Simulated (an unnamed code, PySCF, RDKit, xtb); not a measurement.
**CH5F2GeO+: from the formula to a structure**

Only the formula CH5F2GeO+ is given (charge +1). Aim: find the structure of lowest free energy at 200 K, then its properties.

Plan: many cheap relaxations first (GFN2-xTB), then density-functional screening, relaxation at PBE0-D3(BJ)/pcseg-1, vibrations and a final energy. The numbers are computed, not measured.

7 further runs of the same task are left out: 7 set aside as unsound or not needed.

**1. Drawing up candidates**

All bonding patterns within simple valence rules are listed by program: one Lewis structure each, at most two rings and one unusual centre or charged pair. O–O, O–halogen and N–halogen bonds and N–N–N chains are not drawn. That gives 9 candidates.

```
label                     SMILES     spin
 c261        C[OH+][GeH]([F])[F]  singlet
 c276   [OH2+][CH2][GeH]([F])[F]  singlet
 c308           FC(F)[OH+][GeH3]  singlet
 c423    [OH2+][Ge@H]([F])[CH2]F  singlet
 c639       [OH2+][GeH2][CH](F)F  singlet
 c653    [OH2+][C@H](F)[GeH2][F]  singlet
 c762           FC[OH+][GeH2][F]  singlet
 c838  [CH3][Ge]([OH2+])([F])[F]  singlet
 c909      [OH2+][C](F)(F)[GeH3]  singlet
```

Candidates are built by distance geometry, with a force field where one applies, in up to four conformers (letters a to d). 5 starts with atoms placed at random are added, to find patterns that the rules miss.

**2. First filter: tight binding**

All 22 starts are relaxed the same way. One of them, c276a (enumerated, embedded by distance geometry and UFF), in full:

Input file start.xyz:

```xyz
10
c276a
C     -0.140264     0.521192    -0.157514
F     -0.781750     2.245871     2.234745
F     -2.576630     2.361841     0.045640
Ge    -1.567298     1.320934     0.993859
O     -0.763353    -0.243270    -1.154718
H     -0.004845    -0.637851    -1.673421
H     -1.204300     0.375950    -1.778479
H      0.458764     1.380071    -0.567180
H      0.482775    -0.116134     0.491417
H     -2.398286     0.203036     1.634391
```

On the command line:

```bash
xtb start.xyz --gfn 2 --opt --chrg 1
```

Standard output, cut to the lines that bear on the results:

```text
* xtb version 6.7.1
[...]
          :  # basis functions                  31          :
[...]
          :  # electrons                        32          :
[...]
          :  Hamiltonian                  GFN2-xTB          :
[...]
          :  net charge                          1          :
          :  unpaired electrons                  0          :
[...]
   *** convergence criteria satisfied after 12 iterations ***
[...]
   *** GEOMETRY OPTIMIZATION CONVERGED AFTER 48 ITERATIONS ***
[...]
   *** convergence criteria satisfied after 3 iterations ***
[...]
         ::                     SUMMARY                     ::
         :::::::::::::::::::::::::::::::::::::::::::::::::::::
         :: total energy             -19.736048035112 Eh    ::
         :: gradient norm              0.000484043265 Eh/a0 ::
         :: HOMO-LUMO gap              5.949925962452 eV    ::
         ::.................................................::
         :: SCC energy               -19.815700244592 Eh    ::
         :: -> isotropic ES            0.131824435631 Eh    ::
         :: -> anisotropic ES         -0.006859574557 Eh    ::
         :: -> anisotropic XC          0.000742959722 Eh    ::
         :: -> dispersion             -0.004095129221 Eh    ::
         :: repulsion energy           0.079652209480 Eh    ::
         :: add. restraining           0.000000000000 Eh    ::
         :: total charge               1.000000000000 e     ::
         :::::::::::::::::::::::::::::::::::::::::::::::::::::
[...]
        16        2.0000           -0.6454674             -17.5641 (HOMO)
        17                         -0.4268117             -11.6141 (LUMO)
[...]
          | TOTAL ENERGY              -19.736048035112 Eh   |
          | GRADIENT NORM               0.000484043265 Eh/α |
          | HOMO-LUMO GAP               5.949925962452 eV   |
           -------------------------------------------------
[...]
```

**3. Distinct minima at GFN2-xTB**

22 of the 22 relaxations converged; 6 ended on a minimum already found. 16 distinct structures remain:

```
label   start                   SMILES after     spin  energy (kcal/mol)           note
 c202  random       [CH3][F].[FH].[OH][Ge] ‡  singlet              -18.4     fell apart
c838a   drawn      [CH3][Ge]([OH2+])([F])[F]  singlet                0.0               
 c219  random  [CH2][OH].[F][Ge][F].[H][H] ‡  singlet                4.3     fell apart
c261a   drawn            C[OH+][GeH]([F])[F]  singlet               13.9               
c261b   drawn            C[OH+][GeH]([F])[F]  singlet               14.5               
c276a   drawn       [OH2+][CH2][GeH]([F])[F]  singlet               29.6               
c423a   drawn        [OH2+][Ge@H]([F])[CH2]F  singlet               29.7               
c762b   drawn               FC[OH+][GeH2][F]  singlet               29.9               
c762a   drawn               FC[OH+][GeH2][F]  singlet               30.4               
 c936  random      [CH2][O][GeH].[FH].[FH] ‡  singlet               41.8     fell apart
c308c   drawn      [GeH3].[OH][CH]([F])[F] ‡  singlet               55.7  loosely bound
c653c   drawn        [OH2+][C@H](F)[GeH2][F]  singlet               58.3               
c639a   drawn           [OH2+][GeH2][CH](F)F  singlet               60.9               
c909a   drawn          [OH2+][C](F)(F)[GeH3]  singlet               95.7               
 c311  random      [FH].[FH][CH][Ge].[OH2] ‡  singlet              115.1     fell apart
 c157  random  [FH].[F][C][O][GeH2].[H][H] ‡  singlet              124.1     fell apart
```

‡ marks the bonded skeleton alone, with all bonds drawn single: no Lewis structure was assigned that passes a check against the bond lengths.

**4. Second filter: single points**

A choice of the minima (the low ones first, few conformers of a pattern, up to a cap) and the lowest that fell apart get a single point at r2SCAN-D4/def2-SVP on the tight-binding geometry, and one at HF/STO-3G for comparison. The lowest singlets are also tried as triplets at the same geometry (label ending in t). The first, c838a:

Input file input.yaml:

```yaml
crystal:
  periodic: [false, false, false]
  atoms:
    - {symbol: C, position_ang: [0.337964, 0.765004, -1.234678]}
    - {symbol: F, position_ang: [-2.599707, -0.377699, -0.398105]}
    - {symbol: F, position_ang: [-2.287121, 2.281619, -0.011266]}
    - {symbol: Ge, position_ang: [-1.405317, 0.844050, -0.295282]}
    - {symbol: O, position_ang: [-1.254031, 0.533883, 1.779405]}
    - {symbol: H, position_ang: [0.674236, -0.272484, -1.235352]}
    - {symbol: H, position_ang: [0.172460, 1.120475, -2.255561]}
    - {symbol: H, position_ang: [1.038268, 1.416349, -0.710920]}
    - {symbol: H, position_ang: [-1.573172, 1.277053, 2.322074]}
    - {symbol: H, position_ang: [-1.655449, -0.287572, 2.111707]}
basis:
  gaussian:
    orbitals: def2-SVP
total_charge: 1
magnetization:
  spin_polarized: false
hamiltonian:
  xc: {name: r2SCAN}
  dispersion: d4
scf:
  lower_state_search: off
output:
  orbitals: {seedname: orbitals}
```

On the command line:

```bash
dft run input.yaml --threads 2 --pin off --max-ram 4350MiB --events-out events.jsonl --progress --plain --runs-dir runs
```

Standard output, cut to the lines that bear on the results:

```text
Warning: RAYON_NUM_THREADS=2 ignored (pool sized by the plan → 2); use --threads N
Functional definition: r2SCAN
  name "r2SCAN"
[...]
1238 factors; their error is unknown
[...]
mean field -65094.59891737 eV, -2392.1823875094 hartree, gradient 3.7e-6 eV, S^2 0.000000; 0 other end points of the search recorded, 0 dependent functions left out
reference -65094.59892661 eV, -2392.1823878489 hartree; 34, 34 occupied and 79, 79 virtual orbitals, 1238 factors
Total energy: -65094.63584726 eV, -2392.1837446580 hartree
Checks for a lower state left out: stability, starts, cluster_reference, orbital_swaps, neighbouring_geometries, increment
```

Wall time 1.1 s (2 threads of Intel Xeon 6975P-C (Granite Rapids), shared host).

Relative energies in kcal/mol, each column from its lowest structure that stays in one piece:

```
 label                     SMILES     spin  GFN2-xTB  HF/STO-3G  r2SCAN-D4/def2-SVP
 c838a  [CH3][Ge]([OH2+])([F])[F]  singlet       0.0        0.0                 0.0
 c261a        C[OH+][GeH]([F])[F]  singlet      13.9        2.1                21.5
 c261b        C[OH+][GeH]([F])[F]  singlet      14.5        3.4                22.0
 c276a   [OH2+][CH2][GeH]([F])[F]  singlet      29.6       50.1                40.1
  c202   [CH3][F].[FH].[OH][Ge] ‡  singlet     -18.4       58.9                45.9
c838at  [CH3][Ge]([OH2+])([F])[F]  triplet         –          –               155.6
c261at        C[OH+][GeH]([F])[F]  triplet         –          –               191.7
```

‡ marks the bonded skeleton alone, with all bonds drawn single: no Lewis structure was assigned that passes a check against the bond lengths.

**5. Refinement at PBE0-D3(BJ)/pcseg-1**

3 candidates are relaxed at PBE0-D3(BJ)/pcseg-1 (chosen among the lowest in one piece). The first, c838a:

Edit input.yaml of step 4 so:

```diff
@@ -14,13 +14,6 @@
 basis:
-  gaussian:
-    orbitals: def2-SVP
+  gaussian: {orbitals: pcseg-1.json}
+hamiltonian: {xc: pbe0, dispersion: d3bj}
+relax: {f_tol: 0.003}
 total_charge: 1
-magnetization:
-  spin_polarized: false
-hamiltonian:
-  xc: {name: r2SCAN}
-  dispersion: d4
-scf:
-  lower_state_search: off
-output:
-  orbitals: {seedname: orbitals}
+scf: {lower_state_search: "off"}
```

The basis set pcseg-1 is read from a file made from the Basis Set Exchange's data (not shown).

On the command line:

```bash
dft run input.yaml --threads 2 --pin off --max-ram 4350MiB --events-out events.jsonl --progress --plain --runs-dir runs
```

Standard output, cut to the lines that bear on the results:

```text
Warning: RAYON_NUM_THREADS=2 ignored (pool sized by the plan → 2); use --threads N
[...]
Functional definition: PBE0
  name "PBE0"
[...]
1121 factors; integrals over basis functions are off by at most 3.2e-4 eV
[...]
mean field -65088.06813131 eV, -2391.9423855486 hartree, gradient 8.2e-6 eV, S^2 0.000000; 0 other end points of the search recorded, 0 dependent functions left out
[...]
Atom 6 at     0.100489     0.976221    -2.220146 Å, force    -0.000657     0.000079     0.000124 eV/Å
Atom 7 at     0.925871     1.530790    -0.722449 Å, force    -0.000170    -0.000222    -0.000114 eV/Å
Atom 8 at    -1.435234     1.234692     2.281573 Å, force     0.000234     0.001037     0.000349 eV/Å
Atom 9 at    -1.651832    -0.311567     2.018274 Å, force    -0.000185    -0.001171    -0.000277 eV/Å
Dipole moment:     0.730924    -0.211296     0.639201 e Å
Checks for a lower state left out: stability, starts, cluster_reference, orbital_swaps, neighbouring_geometries, increment
```

Run time: 22 s. Hardware: 2 threads of Intel Xeon 6975P-C (Granite Rapids), shared host.

Energy change by step (eV): 0.0000, -0.1028, -0.1265, -0.1286, -0.1292, -0.1294, -0.1296, -0.1298, -0.1299, -0.1300, -0.1300, -0.1300, -0.1300.

After the run. Bond lengths: C1–Ge4 1.902 Å, F2–Ge4 1.726 Å, F3–Ge4 1.726 Å, Ge4–O5 2.006 Å, C1–H6 1.095 Å, C1–H7 1.096 Å, C1–H8 1.095 Å, O5–H9 0.979 Å, O5–H10 0.979 Å. Some angles: C1–Ge4–F2 121.2°, C1–Ge4–F3 121.2°, C1–Ge4–O5 110.5°, F2–Ge4–F3 109.8°, F2–Ge4–O5 93.0°, F3–Ge4–O5 93.0°, Ge4–C1–H6 108.6°, Ge4–C1–H7 107.5°, Ge4–C1–H8 108.6°, Ge4–O5–H9 116.3°.

**6. After refinement**

```
label     spin  r2SCAN-D4/def2-SVP (kcal/mol)  PBE0-D3(BJ)/pcseg-1, relaxed (kcal/mol)  time
c838a  singlet                            0.0                                      0.0  22 s
c261a  singlet                           21.5                                     23.2  21 s
c261b  singlet                           22.0                                     23.3  20 s
```

c838a: Bond lengths: C1–Ge4 1.902 Å, F2–Ge4 1.726 Å, F3–Ge4 1.726 Å, Ge4–O5 2.006 Å, C1–H6 1.095 Å, C1–H7 1.096 Å, C1–H8 1.095 Å, O5–H9 0.979 Å, O5–H10 0.979 Å. Some angles: C1–Ge4–F2 121.2°, C1–Ge4–F3 121.2°, C1–Ge4–O5 110.5°, F2–Ge4–F3 109.8°, F2–Ge4–O5 93.0°, F3–Ge4–O5 93.0°, Ge4–C1–H6 108.6°, Ge4–C1–H7 107.5°, Ge4–C1–H8 108.6°, Ge4–O5–H9 116.3°.

c261a: Bond lengths: F2–Ge4 1.721 Å, F3–Ge4 1.721 Å, C1–O5 1.482 Å, Ge4–O5 1.939 Å, C1–H6 1.091 Å, C1–H7 1.090 Å, C1–H8 1.091 Å, O5–H9 0.978 Å, Ge4–H10 1.510 Å. Some angles: F2–Ge4–F3 112.1°, F2–Ge4–O5 98.1°, F3–Ge4–O5 94.9°, C1–O5–Ge4 125.1°, F2–Ge4–H10 117.9°, F3–Ge4–H10 119.2°, O5–Ge4–H10 109.5°, C1–O5–H9 112.2°, Ge4–O5–H9 113.5°, O5–C1–H6 106.2°.

c261b: Bond lengths: F2–Ge4 1.720 Å, F3–Ge4 1.720 Å, C1–O5 1.487 Å, Ge4–O5 1.938 Å, C1–H6 1.090 Å, C1–H7 1.091 Å, C1–H8 1.091 Å, O5–H9 0.976 Å, Ge4–H10 1.510 Å. Some angles: F2–Ge4–F3 110.1°, F2–Ge4–O5 95.5°, F3–Ge4–O5 100.2°, C1–O5–Ge4 123.4°, F2–Ge4–H10 119.9°, F3–Ge4–H10 118.5°, O5–Ge4–H10 107.9°, C1–O5–H9 111.7°, Ge4–O5–H9 118.1°, O5–C1–H6 105.6°.

**7. Are they minima? Harmonic frequencies**

The lowest few in one piece go on as finalists. Harmonic vibrations at PBE0-D3(BJ)/pcseg-1 test each finalist and give the zero-point energy and the thermal terms. The first, c838a:

Input file input.yaml:

```yaml
crystal:
  periodic: [false, false, false]
  atoms:
    - {symbol: C, position_ang: [0.268236, 0.770775, -1.156245]}
    - {symbol: F, position_ang: [-2.594972, -0.388550, -0.484712]}
    - {symbol: F, position_ang: [-2.208410, 2.369748, -0.015103]}
    - {symbol: Ge, position_ang: [-1.419043, 0.858635, -0.283704]}
    - {symbol: O, position_ang: [-1.214803, 0.495706, 1.678989]}
    - {symbol: H, position_ang: [0.677830, -0.235772, -1.024454]}
    - {symbol: H, position_ang: [0.100489, 0.976221, -2.220146]}
    - {symbol: H, position_ang: [0.925871, 1.530790, -0.722449]}
    - {symbol: H, position_ang: [-1.435234, 1.234692, 2.281573]}
    - {symbol: H, position_ang: [-1.651832, -0.311567, 2.018274]}
basis:
  gaussian:
    orbitals: pcseg-1.json
scf:
  lower_state_search: off
hamiltonian:
  xc: {name: PBE0}
  dispersion: d3bj
phonons: {}
total_charge: 1
```

The basis set pcseg-1 is read from a file made from the Basis Set Exchange's data (not shown).

On the command line:

```bash
dft run input.yaml --threads 2 --pin off --max-ram 4350MiB --events-out events.jsonl --progress --plain --runs-dir runs
```

Standard output, cut to the lines that bear on the results:

```text
Warning: RAYON_NUM_THREADS=2 ignored (pool sized by the plan → 2); use --threads N
Functional definition: PBE0
  name "PBE0"
[...]
1121 factors; integrals over basis functions are off by at most 3.6e-4 eV
[...]
mean field -65088.19507872 eV, -2391.9470507796 hartree, gradient 7.3e-6 eV, S^2 0.000000; 0 other end points of the search recorded, 0 dependent functions left out
[...]
Atom 9 at    -1.651832    -0.311567     2.018274 Å, force    -0.000181    -0.001163    -0.000277 eV/Å
Dipole moment:     0.730923    -0.211297     0.639201 e Å
Vibrations: 75.77 94.12 135.84 156.84 209.57 212.73 229.21 427.48 529.76 613.22 734.28 760.04 783.75 857.07 875.22 1283.12 1423.61 1425.44 1614.87 3082.47 3205.22 3221.53 3659.63 3751.35 cm⁻¹, zero-point energy 1.820220 eV
Checks for a lower state left out: stability, starts, cluster_reference, orbital_swaps, neighbouring_geometries, increment
```

Wall time 76 s (2 threads of Intel Xeon 6975P-C (Granite Rapids), shared host).

**8. Zero-point energy and free-energy terms**

At 200 K and 1 atm, ideal gas, rigid rotor and harmonic oscillator:

```
label                     SMILES     spin  point group  lowest mode (cm⁻¹)  zero-point (kcal/mol)  G − E (kcal/mol)
c838a  [CH3][Ge]([OH2+])([F])[F]  singlet           Cs                  76                   42.0              29.4
c261a        C[OH+][GeH]([F])[F]  singlet           C1                  41                   42.0              29.0
c261b        C[OH+][GeH]([F])[F]  singlet           C1                  35                   42.1              29.1
```

Chiral structures get −RT ln 2 for their mirror image.

**9. The final energy**

Each finalist gets a single point at CCSD(T)/def2-SVP + MP2/def2-TZVPP - MP2/def2-SVP.

c838a, CCSD(T)/def2-SVP:

Edit input.yaml of step 7 so:

```diff
@@ -1 +1,3 @@
+basis:
+  gaussian: {orbitals: def2-SVP}
 crystal:
@@ -13,11 +15,4 @@
     - {symbol: H, position_ang: [-1.651832, -0.311567, 2.018274]}
-basis:
-  gaussian:
-    orbitals: pcseg-1.json
-scf:
-  lower_state_search: off
-hamiltonian:
-  xc: {name: PBE0}
-  dispersion: d3bj
-phonons: {}
 total_charge: 1
+magnetization: {spin_polarized: false, initial_magnetization: 0}
+correlation: {method: ccsd_t, frozen_orbitals: {F: 1, H: 0, Ge: 9, C: 1, O: 1}}
```

On the command line:

```bash
dft run input.yaml --threads 2 --pin off --max-ram 4350MiB --events-out events.jsonl --progress --plain --runs-dir runs
```

Standard output, cut to the lines that bear on the results:

```text
Warning: RAYON_NUM_THREADS=2 ignored (pool sized by the plan → 2); use --threads N
Functional definition: HF
  name "HF"
[...]
1104 factors; integrals over basis functions are off by at most 1.2e-3 eV
[...]
mean field -65013.71030785 eV, -2389.2097859378 hartree, gradient 1.1e-6 eV, S^2 0.000000; 0 other end points of the search recorded, 0 dependent functions left out
13 core orbitals not correlated: weight in the atoms' cores, before any rotation towards them, 1.000 or more for the frozen orbitals, at most 0.000 for the correlated occupied ones
reference -65013.71030785 eV, -2389.2097859378 hartree; 21, 21 occupied and 79, 79 virtual orbitals, 1104 factors
second order -25.41029119 eV of doubles, -0.00000000 eV of singles
cycle   1  -25.16770154 eV  change    2.4e-1 eV  update   1.2e-1
[...]
cycle   9  -25.89504679 eV  change   -3.1e-6 eV  update   1.5e-5
perturbative correction -0.56902625 eV, -0.0209113291 hartree
Total energy: -65040.17438089 eV, -2390.1823226840 hartree
```

It took 9.9 s on 2 threads of Intel Xeon 6975P-C (Granite Rapids), shared host; peak memory 0.61 GiB.

**10. c838a at MP2/def2-TZVPP**

Edit input.yaml of step 9 so:

```diff
@@ -1,3 +1 @@
-basis:
-  gaussian: {orbitals: def2-SVP}
 crystal:
@@ -15,4 +13,8 @@
     - {symbol: H, position_ang: [-1.651832, -0.311567, 2.018274]}
+basis:
+  gaussian:
+    orbitals: def2-TZVPP
 total_charge: 1
-magnetization: {spin_polarized: false, initial_magnetization: 0}
-correlation: {method: ccsd_t, frozen_orbitals: {F: 1, H: 0, Ge: 9, C: 1, O: 1}}
+correlation:
+  method: mp2
+  frozen_orbitals: {F: 1, H: 0, Ge: 9, C: 1, O: 1}
```

On the command line:

```bash
dft run input.yaml --threads 2 --pin off --max-ram 4350MiB --events-out events.jsonl --progress --plain --runs-dir runs
```

Standard output, cut to the lines that bear on the results:

```text
Warning: RAYON_NUM_THREADS=2 ignored (pool sized by the plan → 2); use --threads N
Functional definition: HF
  name "HF"
[...]
1508 factors; integrals over basis functions are off by at most 1.2e-3 eV
[...]
mean field -65031.89073869 eV, -2389.8779044482 hartree, gradient 4.7e-6 eV, S^2 0.000000; 0 other end points of the search recorded, 0 dependent functions left out
13 core orbitals not correlated: weight in the atoms' cores, before any rotation towards them, 1.000 or more for the frozen orbitals, at most 0.000 for the correlated occupied ones
reference -65031.89073869 eV, -2389.8779044482 hartree; 21, 21 occupied and 208, 208 virtual orbitals, 1508 factors
second order -31.71070010 eV of doubles, -0.00000000 eV of singles
Total energy: -65063.60143879 eV, -2391.0432511824 hartree
```

It took 3.6 s on 2 threads of Intel Xeon 6975P-C (Granite Rapids), shared host.

**11. c261a at CCSD(T)/def2-SVP**

Input file input.yaml:

```yaml
crystal:
  periodic: [false, false, false]
  atoms:
    - {symbol: C, position_ang: [0.053945, 0.155581, -0.996011]}
    - {symbol: F, position_ang: [-2.646127, -0.273866, 0.555581]}
    - {symbol: F, position_ang: [-2.537267, 2.553754, 0.944386]}
    - {symbol: Ge, position_ang: [-1.784923, 1.038336, 1.261861]}
    - {symbol: O, position_ang: [-0.425154, 1.238943, -0.106139]}
    - {symbol: H, position_ang: [1.028697, 0.474462, -1.367614]}
    - {symbol: H, position_ang: [0.150624, -0.730884, -0.369100]}
    - {symbol: H, position_ang: [-0.677256, 0.006530, -1.791973]}
    - {symbol: H, position_ang: [-0.453958, 2.104958, -0.560186]}
    - {symbol: H, position_ang: [-1.123511, 0.810622, 2.599524]}
basis:
  gaussian:
    orbitals: def2-SVP
correlation:
  method: ccsd_t
  frozen_orbitals: {F: 1, H: 0, Ge: 9, C: 1, O: 1}
total_charge: 1
```

On the command line:

```bash
dft run input.yaml --threads 2 --pin off --max-ram 4350MiB --events-out events.jsonl --progress --plain --runs-dir runs
```

Standard output, cut to the lines that bear on the results:

```text
Warning: RAYON_NUM_THREADS=2 ignored (pool sized by the plan → 2); use --threads N
Functional definition: HF
  name "HF"
[...]
1101 factors; integrals over basis functions are off by at most 1.5e-3 eV
[...]
mean field -65012.91070718 eV, -2389.1804011553 hartree, gradient 9.7e-7 eV, S^2 0.000000; 0 other end points of the search recorded, 0 dependent functions left out
13 core orbitals not correlated: weight in the atoms' cores, before any rotation towards them, 1.000 or more for the frozen orbitals, at most 0.000 for the correlated occupied ones
reference -65012.91070718 eV, -2389.1804011553 hartree; 21, 21 occupied and 79, 79 virtual orbitals, 1101 factors
second order -25.20395926 eV of doubles, -0.00000000 eV of singles
cycle   1  -25.00414736 eV  change    2.0e-1 eV  update   1.2e-1
[...]
cycle   9  -25.78597935 eV  change   -2.4e-7 eV  update   1.7e-5
perturbative correction -0.55916584 eV, -0.0205489657 hartree
Total energy: -65039.25585238 eV, -2390.1485673839 hartree
```

Run time: 9.6 s. Hardware: 2 threads of Intel Xeon 6975P-C (Granite Rapids), shared host; peak memory 0.61 GiB.

(Part 1 of 2 ends here.)
